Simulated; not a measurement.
# CH9BOSi2: molecular dynamics

The plan is to follow the molecule's vibrations and see whether its bonds hold. The start is relaxed first. Runs: 267 steps of 0.25 fs under a Nosé-Hoover thermostat at 200 K; 400 steps of 0.5 fs at constant energy, with velocities drawn for 1000 K. SMILES of the start: C[SiH2]BO[SiH3].

All numbers below are computed with an electronic-structure code (RKS revPBE-D4/STO-3G).

**1. The starting structure**

Bond lengths: C1–Si2 1.803 Å, Si2–B3 1.942 Å, B3–O4 1.508 Å, O4–Si5 1.783 Å, C1–H6 1.131 Å, C1–H7 1.155 Å, C1–H8 1.076 Å, Si2–H9 1.516 Å, Si2–H10 1.458 Å, B3–H11 1.196 Å, Si5–H12 1.461 Å, Si5–H13 1.521 Å, Si5–H14 1.422 Å. Angles (14 of 22 angles, heavy atoms first): C1–Si2–B3 107.7°, Si2–B3–O4 118.7°, B3–O4–Si5 101.0°, C1–Si2–H9 109.0°, C1–Si2–H10 110.4°, B3–Si2–H9 110.8°, B3–Si2–H10 110.0°, Si2–C1–H6 112.6°, Si2–C1–H7 109.9°, Si2–C1–H8 112.6°, Si2–B3–H11 118.9°, O4–B3–H11 121.5°, O4–Si5–H12 110.1°, O4–Si5–H13 110.5°.

As a file:

```xyz
14

C    -1.0441    1.5886    0.8963
Si    0.6548    0.9872    0.9305
B     0.6081   -0.9297    0.6225
O     1.4373   -1.5023   -0.4988
Si    0.2071   -1.6783   -1.7767
H    -1.5427    1.4233   -0.1054
H    -1.0601    2.7330    1.0503
H    -1.6494    1.1617    1.6761
H     1.2630    1.3002    2.2830
H     1.4451    1.6387   -0.1069
H     0.0896   -1.6342    1.4382
H    -0.8739   -2.5467   -1.3180
H    -0.3785   -0.3227   -2.1414
H     0.8307   -2.2481   -2.9209
```

**2. Preparing the start**

File input.yaml:

```yaml
crystal:
  periodic: [false, false, false]
  atoms:
    - { symbol: C, position_ang: [-1.0441, 1.5886, 0.8963] }
    - { symbol: Si, position_ang: [0.6548, 0.9872, 0.9305] }
    - { symbol: B, position_ang: [0.6081, -0.9297, 0.6225] }
    - { symbol: O, position_ang: [1.4373, -1.5023, -0.4988] }
    - { symbol: Si, position_ang: [0.2071, -1.6783, -1.7767] }
    - { symbol: H, position_ang: [-1.5427, 1.4233, -0.1054] }
    - { symbol: H, position_ang: [-1.0601, 2.733, 1.0503] }
    - { symbol: H, position_ang: [-1.6494, 1.1617, 1.6761] }
    - { symbol: H, position_ang: [1.263, 1.3002, 2.283] }
    - { symbol: H, position_ang: [1.4451, 1.6387, -0.1069] }
    - { symbol: H, position_ang: [0.0896, -1.6342, 1.4382] }
    - { symbol: H, position_ang: [-0.8739, -2.5467, -1.318] }
    - { symbol: H, position_ang: [-0.3785, -0.3227, -2.1414] }
    - { symbol: H, position_ang: [0.8307, -2.2481, -2.9209] }
basis:
  gaussian: { orbitals: STO-3G }
hamiltonian:
  xc: revpbe
  dispersion: d4
relax:
  f_tol: 0.02
  max_steps: 40
```

Command:

```
> dft run input.yaml --threads 1 --pin off --max-ram 2048MiB --backend cpu --events-out ev --progress --plain --runs-dir out
```

What it wrote (excerpt; [...] marks lines left out):

```text
Warning: RAYON_NUM_THREADS=1 ignored (pool sized by the plan → 1); use --threads N
[...]
Functional definition: revPBE
[...]
583 factors; integrals over basis functions are off by at most 1.5e-5 eV
[...]
mean field -19426.39130537 eV, -713.9067127914 hartree, gradient 4.1e-5 eV, S^2 0.000000; 0 other end points of the search recorded, 0 dependent functions left out
[...]
reference -19426.39133737 eV, -713.9067139673 hartree; 28, 28 occupied and 14, 14 virtual orbitals, 583 factors
relax step   1: F+E_penalty+E_count = -19427.27980016 eV  Δ(F+E_penalty+E_count) = +0.000e0 eV  max|allowed force component| = 3.331e0 eV/Å  Δτ_max = 0.0000 Å  (23 SCF iters, accepted)
[...]
relax step   3: F+E_penalty+E_count = -19427.96640550 eV  Δ(F+E_penalty+E_count) = -2.129e-1 eV  max|allowed force component| = 1.064e0 eV/Å  Δτ_max = 0.0989 Å  (25 SCF iters, accepted)
[...]
relax step   5: F+E_penalty+E_count = -19428.25346891 eV  Δ(F+E_penalty+E_count) = -1.532e-1 eV  max|allowed force component| = 5.698e-1 eV/Å  Δτ_max = 0.1903 Å  (25 SCF iters, accepted)
[...]
relax step   7: F+E_penalty+E_count = -19428.48673340 eV  Δ(F+E_penalty+E_count) = -1.003e-1 eV  max|allowed force component| = 5.884e-1 eV/Å  Δτ_max = 0.1950 Å  (25 SCF iters, accepted)
[...]
relax step   8: F+E_penalty+E_count = -19428.58133606 eV  Δ(F+E_penalty+E_count) = -9.460e-2 eV  max|allowed force component| = 4.182e-1 eV/Å  Δτ_max = 0.2000 Å  (24 SCF iters, accepted)
[...]
relax step   9: F+E_penalty+E_count = -19428.63361398 eV  Δ(F+E_penalty+E_count) = -5.228e-2 eV  max|allowed force component| = 3.993e-1 eV/Å  Δτ_max = 0.1931 Å  (24 SCF iters, accepted)
[...]
583 factors; integrals over basis functions are off by at most 2.9e-5 eV
mean field -19427.85006888 eV, -713.9603213615 hartree, gradient 9.1e-6 eV, S^2 0.000000; 0 other end points of the search recorded, 0 dependent functions left out
[...]
reference -19427.85010265 eV, -713.9603226026 hartree; 28, 28 occupied and 14, 14 virtual orbitals, 583 factors
```

**3. The log goes on: start relaxed**

The log, continued:

```text
relax step  10: F+E_penalty+E_count = -19428.68516673 eV  Δ(F+E_penalty+E_count) = -5.155e-2 eV  max|allowed force component| = 3.124e-1 eV/Å  Δτ_max = 0.2000 Å  (25 SCF iters, accepted)
these checks for a lower state are left out or cut short: starts, cluster_reference, orbital_swaps, neighbouring_geometries, increment
583 factors; integrals over basis functions are off by at most 2.6e-5 eV
mean field -19427.88732643 eV, -713.9616905515 hartree, gradient 1.2e-5 eV, S^2 0.000000; 0 other end points of the search recorded, 0 dependent functions left out
the calculation of the forces begins
reference -19427.88736076 eV, -713.9616918129 hartree; 28, 28 occupied and 14, 14 virtual orbitals, 583 factors
relax step  11: F+E_penalty+E_count = -19428.71948498 eV  Δ(F+E_penalty+E_count) = -3.432e-2 eV  max|allowed force component| = 3.621e-1 eV/Å  Δτ_max = 0.1956 Å  (24 SCF iters, accepted)
these checks for a lower state are left out or cut short: starts, cluster_reference, orbital_swaps, neighbouring_geometries, increment
583 factors; integrals over basis functions are off by at most 2.4e-5 eV
mean field -19427.92113278 eV, -713.9629329116 hartree, gradient 8.2e-6 eV, S^2 0.000000; 0 other end points of the search recorded, 0 dependent functions left out
the calculation of the forces begins
reference -19427.92116735 eV, -713.9629341822 hartree; 28, 28 occupied and 14, 14 virtual orbitals, 583 factors
relax step  12: F+E_penalty+E_count = -19428.75279360 eV  Δ(F+E_penalty+E_count) = -3.331e-2 eV  max|allowed force component| = 7.047e-2 eV/Å  Δτ_max = 0.1456 Å  (24 SCF iters, accepted)
these checks for a lower state are left out or cut short: starts, cluster_reference, orbital_swaps, neighbouring_geometries, increment
583 factors; integrals over basis functions are off by at most 2.3e-5 eV
mean field evaluation 96: about -19427.9178 eV, gradient 1.7e-1 eV
mean field -19427.91798535 eV, -713.9628172457 hartree, gradient 2.1e-5 eV, S^2 0.000000; 0 other end points of the search recorded, 0 dependent functions left out
the calculation of the forces begins
reference -19427.91802034 eV, -713.9628185317 hartree; 28, 28 occupied and 14, 14 virtual orbitals, 583 factors
relax step  13: F+E_penalty+E_count = -19428.74804170 eV  Δ(F+E_penalty+E_count) = +4.752e-3 eV  max|allowed force component| = 2.995e-1 eV/Å  Δτ_max = 0.1122 Å  (24 SCF iters, rejected (line search))
these checks for a lower state are left out or cut short: starts, cluster_reference, orbital_swaps, neighbouring_geometries, increment
583 factors; integrals over basis functions are off by at most 2.3e-5 eV
mean field -19427.92548077 eV, -713.9630926973 hartree, gradient 1.5e-5 eV, S^2 0.000000; 0 other end points of the search recorded, 0 dependent functions left out
the calculation of the forces begins
reference -19427.92551559 eV, -713.9630939770 hartree; 28, 28 occupied and 14, 14 virtual orbitals, 583 factors
relax step  14: F+E_penalty+E_count = -19428.75602048 eV  Δ(F+E_penalty+E_count) = -3.227e-3 eV  max|allowed force component| = 2.349e-2 eV/Å  Δτ_max = 0.0561 Å  (25 SCF iters, accepted)
these checks for a lower state are left out or cut short: starts, cluster_reference, orbital_swaps, neighbouring_geometries, increment
583 factors; integrals over basis functions are off by at most 2.3e-5 eV
mean field -19427.92857377 eV, -713.9632063633 hartree, gradient 1.6e-5 eV, S^2 0.000000; 0 other end points of the search recorded, 0 dependent functions left out
the calculation of the forces begins
reference -19427.92860886 eV, -713.9632076527 hartree; 28, 28 occupied and 14, 14 virtual orbitals, 583 factors
relax step  15: F+E_penalty+E_count = -19428.75745643 eV  Δ(F+E_penalty+E_count) = -1.436e-3 eV  max|allowed force component| = 3.185e-2 eV/Å  Δτ_max = 0.0795 Å  (25 SCF iters, accepted)
these checks for a lower state are left out or cut short: starts, cluster_reference, orbital_swaps, neighbouring_geometries, increment
583 factors; integrals over basis functions are off by at most 2.3e-5 eV
mean field -19427.92871733 eV, -713.9632116387 hartree, gradient 1.2e-5 eV, S^2 0.000000; 0 other end points of the search recorded, 0 dependent functions left out
the calculation of the forces begins
reference -19427.92875241 eV, -713.9632129282 hartree; 28, 28 occupied and 14, 14 virtual orbitals, 583 factors
relax step  16: F+E_penalty+E_count = -19428.75766335 eV  Δ(F+E_penalty+E_count) = -2.069e-4 eV  max|allowed force component| = 1.998e-2 eV/Å  Δτ_max = 0.0100 Å  (20 SCF iters, accepted)
583 factors; integrals over basis functions are off by at most 2.3e-5 eV
mean field evaluation 128: about -19428.0370 eV, gradient 6.9e-2 eV
mean field -19427.92871733 eV, -713.9632116387 hartree, gradient 1.2e-5 eV, S^2 0.000000; 1 other end points of the search recorded, 0 dependent functions left out
the calculation of the forces begins
reference -19427.92875241 eV, -713.9632129282 hartree; 28, 28 occupied and 14, 14 virtual orbitals, 583 factors
Total energy: -19428.75769844 eV, -713.9936761327 hartree
Atom 0 at    -0.958618     2.097087     1.318572 Å, force     0.019976    -0.013136    -0.004806 eV/Å
Atom 1 at     0.633440     1.100908     1.057396 Å, force    -0.018821     0.007368    -0.001833 eV/Å
Atom 2 at     0.257112    -0.623281     0.153460 Å, force    -0.001486     0.002702     0.016019 eV/Å
Atom 3 at     0.581699    -0.756629    -1.156295 Å, force     0.003374    -0.005108    -0.015288 eV/Å
Atom 4 at     0.260761    -2.239837    -2.034781 Å, force     0.003909     0.005337     0.002679 eV/Å
Atom 5 at    -1.436316     2.353589     0.355653 Å, force    -0.001266    -0.000546     0.001079 eV/Å
Atom 6 at    -0.756885     3.043664     1.852350 Å, force    -0.000106    -0.002353     0.001536 eV/Å
Atom 7 at    -1.694858     1.527979     1.914373 Å, force    -0.002898     0.000885     0.001558 eV/Å
Atom 8 at     1.227247     0.877662     2.373573 Å, force     0.003171     0.002661    -0.001747 eV/Å
Atom 9 at     1.565409     1.944883     0.314076 Å, force     0.000534     0.003544     0.003215 eV/Å
Atom 10 at    -0.256248    -1.516675     0.753108 Å, force    -0.002050     0.002229    -0.004912 eV/Å
Atom 11 at    -0.259872    -3.288480    -1.161437 Å, force    -0.001450    -0.002176     0.000019 eV/Å
Atom 12 at    -0.704146    -1.907152    -3.077383 Å, force     0.001297     0.000334    -0.000454 eV/Å
Atom 13 at     1.528276    -2.643017    -2.633865 Å, force    -0.004185    -0.001740     0.002936 eV/Å
Dipole moment:    -0.053152    -0.401201    -0.387257 e Å
```

It took 54 s on 1 thread of Arm Neoverse V1, shared host; peak memory 0.15 GiB.

Relaxation path:

```tsv
step	energy from step 1 (eV)	largest force component (eV/Å)
1	0.0000	3.3306
2	-0.4737	2.2279
3	-0.6866	1.0645
4	-0.8205	0.7846
5	-0.9737	0.5698
6	-1.1066	0.5263
7	-1.2069	0.5884
8	-1.3015	0.4182
9	-1.3538	0.3993
10	-1.4054	0.3124
11	-1.4397	0.3621
12	-1.4730	0.0705
13x	-1.4682	0.2995
14	-1.4762	0.0235
15	-1.4777	0.0319
16	-1.4779	0.0200
```

Step 1 is the start. 1 step was tried and not accepted (marked x).

After: Bond lengths: C1–Si2 1.896 Å, Si2–B3 1.983 Å, B3–O4 1.356 Å, O4–Si5 1.753 Å, C1–H6 1.105 Å, C1–H7 1.105 Å, C1–H8 1.105 Å, Si2–H9 1.461 Å, Si2–H10 1.461 Å, B3–H11 1.192 Å, Si5–H12 1.461 Å, Si5–H13 1.459 Å, Si5–H14 1.459 Å. Angles (14 of 22 angles, heavy atoms first): C1–Si2–B3 111.1°, Si2–B3–O4 118.7°, B3–O4–Si5 121.6°, C1–Si2–H9 107.3°, C1–Si2–H10 107.6°, B3–Si2–H9 110.8°, B3–Si2–H10 113.1°, Si2–C1–H6 111.4°, Si2–C1–H7 111.3°, Si2–C1–H8 111.3°, Si2–B3–H11 120.3°, O4–B3–H11 121.0°, O4–Si5–H12 111.9°, O4–Si5–H13 106.6°.

**4. Run 1**

267 steps of 0.25 fs under a Nosé-Hoover thermostat at 200 K, from the relaxed start. H is given a mass of 10 u.

File input.yaml:

```yaml
crystal:
  periodic: [false, false, false]
  atoms:
    - { symbol: C, position_ang: [-0.958618, 2.097087, 1.318572] }
    - { symbol: Si, position_ang: [0.63344, 1.100908, 1.057396] }
    - { symbol: B, position_ang: [0.257112, -0.623281, 0.15346] }
    - { symbol: O, position_ang: [0.581699, -0.756629, -1.156295] }
    - { symbol: Si, position_ang: [0.260761, -2.239837, -2.034781] }
    - { symbol: H, position_ang: [-1.436316, 2.353589, 0.355653] }
    - { symbol: H, position_ang: [-0.756885, 3.043664, 1.85235] }
    - { symbol: H, position_ang: [-1.694858, 1.527979, 1.914373] }
    - { symbol: H, position_ang: [1.227247, 0.877662, 2.373573] }
    - { symbol: H, position_ang: [1.565409, 1.944883, 0.314076] }
    - { symbol: H, position_ang: [-0.256248, -1.516675, 0.753108] }
    - { symbol: H, position_ang: [-0.259872, -3.28848, -1.161437] }
    - { symbol: H, position_ang: [-0.704146, -1.907152, -3.077383] }
    - { symbol: H, position_ang: [1.528276, -2.643017, -2.633865] }
basis:
  gaussian: { orbitals: STO-3G }
hamiltonian:
  xc: revpbe
  dispersion: d4
md:
  timestep: 0.25
  n_steps: 267
  ensemble: nvt_nose_hoover
  temperature: 200.0
  initial_velocities: maxwell_boltzmann
  seed: 895182
  nose_hoover: { tau: 50.0, chain_length: 5 }
  masses: [{ species: H, mass: 10.0 }]
```

Command:

```
> dft run input.yaml --threads 1 --pin off --max-ram 2048MiB --backend cpu --events-out ev --progress --plain --runs-dir out
```

What it wrote (excerpt; [...] marks lines left out):

```text
Warning: RAYON_NUM_THREADS=1 ignored (pool sized by the plan → 1); use --threads N
[...]
[... 1 set-up line as earlier in the session ...]
[...]
577 factors; integrals over basis functions are off by at most 1.3e-5 eV
[...]
mean field -19427.92872984 eV, -713.9632120986 hartree, gradient 3.2e-5 eV, S^2 0.000000; 0 other end points of the search recorded, 0 dependent functions left out
[...]
reference -19427.92876460 eV, -713.9632133759 hartree; 28, 28 occupied and 14, 14 virtual orbitals, 577 factors
md step     0: t =     0.00 fs  T =   200.0 K  F+E_penalty+E_count = -19428.75767591 eV  E_kin = 0.310224 eV  conserved = -19428.44745191 eV  (22 SCF iters)
[...]
md step    20: t =     5.00 fs  T =   150.8 K  F+E_penalty+E_count = -19428.68117346 eV  E_kin = 0.233885 eV  conserved = -19428.44741558 eV  (20 SCF iters)
[...]
md step    40: t =    10.00 fs  T =    98.6 K  F+E_penalty+E_count = -19428.59919916 eV  E_kin = 0.152874 eV  conserved = -19428.44741311 eV  (19 SCF iters)
[...]
md step    60: t =    15.00 fs  T =    77.1 K  F+E_penalty+E_count = -19428.56389784 eV  E_kin = 0.119604 eV  conserved = -19428.44740694 eV  (20 SCF iters)
[...]
md step    78: t =    19.50 fs  T =    93.1 K  F+E_penalty+E_count = -19428.58555005 eV  E_kin = 0.144411 eV  conserved = -19428.44741982 eV  (20 SCF iters)
md step    79: t =    19.75 fs  T =    94.7 K  F+E_penalty+E_count = -19428.58776088 eV  E_kin = 0.146863 eV  conserved = -19428.44742157 eV  (20 SCF iters)
```

**5. The output, continued: dynamics from the start**

Output, continued (excerpt; [...] marks lines left out):

```text
md step    80: t =    20.00 fs  T =    96.2 K  F+E_penalty+E_count = -19428.58992327 eV  E_kin = 0.149274 eV  conserved = -19428.44742333 eV  (20 SCF iters)
[...]
md step   106: t =    26.50 fs  T =    98.6 K  F+E_penalty+E_count = -19428.58490916 eV  E_kin = 0.152893 eV  conserved = -19428.44741312 eV  (20 SCF iters)
[...]
md step   132: t =    33.00 fs  T =   101.4 K  F+E_penalty+E_count = -19428.57836880 eV  E_kin = 0.157212 eV  conserved = -19428.44741764 eV  (20 SCF iters)
[...]
md step   158: t =    39.50 fs  T =   132.8 K  F+E_penalty+E_count = -19428.61150494 eV  E_kin = 0.205999 eV  conserved = -19428.44740597 eV  (19 SCF iters)
[...]
md step   184: t =    46.00 fs  T =   183.1 K  F+E_penalty+E_count = -19428.66522060 eV  E_kin = 0.283970 eV  conserved = -19428.44743085 eV  (20 SCF iters)
md step   185: t =    46.25 fs  T =   182.7 K  F+E_penalty+E_count = -19428.66363975 eV  E_kin = 0.283397 eV  conserved = -19428.44742920 eV  (20 SCF iters)
```

**6. The output, continued: dynamics from the start**

Output, continued (excerpt; [...] marks lines left out):

```text
md step   186: t =    46.50 fs  T =   182.2 K  F+E_penalty+E_count = -19428.66179830 eV  E_kin = 0.282557 eV  conserved = -19428.44742744 eV  (23 SCF iters)
[...]
md step   206: t =    51.50 fs  T =   158.9 K  F+E_penalty+E_count = -19428.60770941 eV  E_kin = 0.246473 eV  conserved = -19428.44741173 eV  (20 SCF iters)
[...]
md step   226: t =    56.50 fs  T =   122.2 K  F+E_penalty+E_count = -19428.53692337 eV  E_kin = 0.189577 eV  conserved = -19428.44740941 eV  (20 SCF iters)
[...]
md step   246: t =    61.50 fs  T =    96.6 K  F+E_penalty+E_count = -19428.48782901 eV  E_kin = 0.149884 eV  conserved = -19428.44738407 eV  (17 SCF iters)
[...]
md step   266: t =    66.50 fs  T =   136.5 K  F+E_penalty+E_count = -19428.53979494 eV  E_kin = 0.211711 eV  conserved = -19428.44742887 eV  (20 SCF iters)
[...]
Atom 4 at     0.220527    -2.289119    -2.036488 Å, force     0.525829     0.961093    -0.082741 eV/Å
Atom 5 at    -1.508298     2.341415     0.410185 Å, force    -0.064085    -0.119707    -0.077788 eV/Å
Atom 6 at    -0.670589     3.168853     1.725276 Å, force    -0.036790    -0.141278     0.229543 eV/Å
Atom 7 at    -1.614763     1.656373     2.062343 Å, force    -0.096086     0.346381    -0.032517 eV/Å
Atom 8 at     1.085328     0.739828     2.414053 Å, force     0.038334     0.248459    -0.208875 eV/Å
Atom 9 at     1.553058     2.033238     0.449674 Å, force    -0.067593    -0.503582     0.130616 eV/Å
Atom 10 at     0.065667    -1.669766     0.689199 Å, force    -0.084858     0.582173     0.034556 eV/Å
Atom 11 at    -0.346300    -3.280984    -1.103254 Å, force     0.185140     0.160659    -0.327955 eV/Å
Atom 12 at    -0.555427    -2.065234    -3.248201 Å, force    -0.472464     0.022167     0.198708 eV/Å
Atom 13 at     1.544231    -2.561763    -2.569616 Å, force     0.224799    -0.506306     0.258677 eV/Å
Dipole moment:    -0.106111    -0.448763    -0.373939 e Å
```

Run time: 11 min. Hardware: 1 thread of Arm Neoverse V1, shared host; peak memory 0.097 GiB.

**7. What the atoms did**

The trajectory, every 14 steps (energies from step 0):

```tsv
time (fs)	T (K)	potential energy change (meV/atom)	conserved energy change (meV/atom)
0.0	200	0.0	0.00
3.5	172	3.1	0.00
7.0	125	8.3	0.00
10.5	95	11.7	0.00
14.0	79	13.6	0.00
17.5	82	13.4	0.00
21.0	102	11.4	0.00
24.5	105	11.4	0.00
28.0	95	12.9	0.00
31.5	98	13.0	0.00
35.0	106	12.6	0.00
38.5	124	11.3	0.00
42.0	161	7.9	0.00
45.5	183	6.4	0.00
49.0	171	8.8	0.00
52.5	154	11.5	0.00
56.0	127	15.1	0.00
59.5	97	19.0	0.00
63.0	107	18.3	0.00
66.5	136	15.6	0.00
66.8	138	15.5	0.00
```

time (fs), T (K) and a bar:
```
      0.0        200 ##############################
      3.0        178 #########################
      5.8        140 ###############
      8.8        108 #######
     11.5         89 ###
     14.5         78 
     17.5         82 #
     20.2         98 #####
     23.2        107 #######
     26.0        100 ######
     29.0         94 ####
     32.0         99 #####
     34.8        106 #######
     37.8        118 ##########
     40.8        147 #################
     43.5        175 ########################
     46.5        182 ##########################
     49.2        170 #######################
     52.2        155 ###################
     55.2        135 ##############
     58.0        107 #######
     61.0         95 ####
     63.8        114 #########
     66.8        138 ###############
```

[end of part 1 of 2]
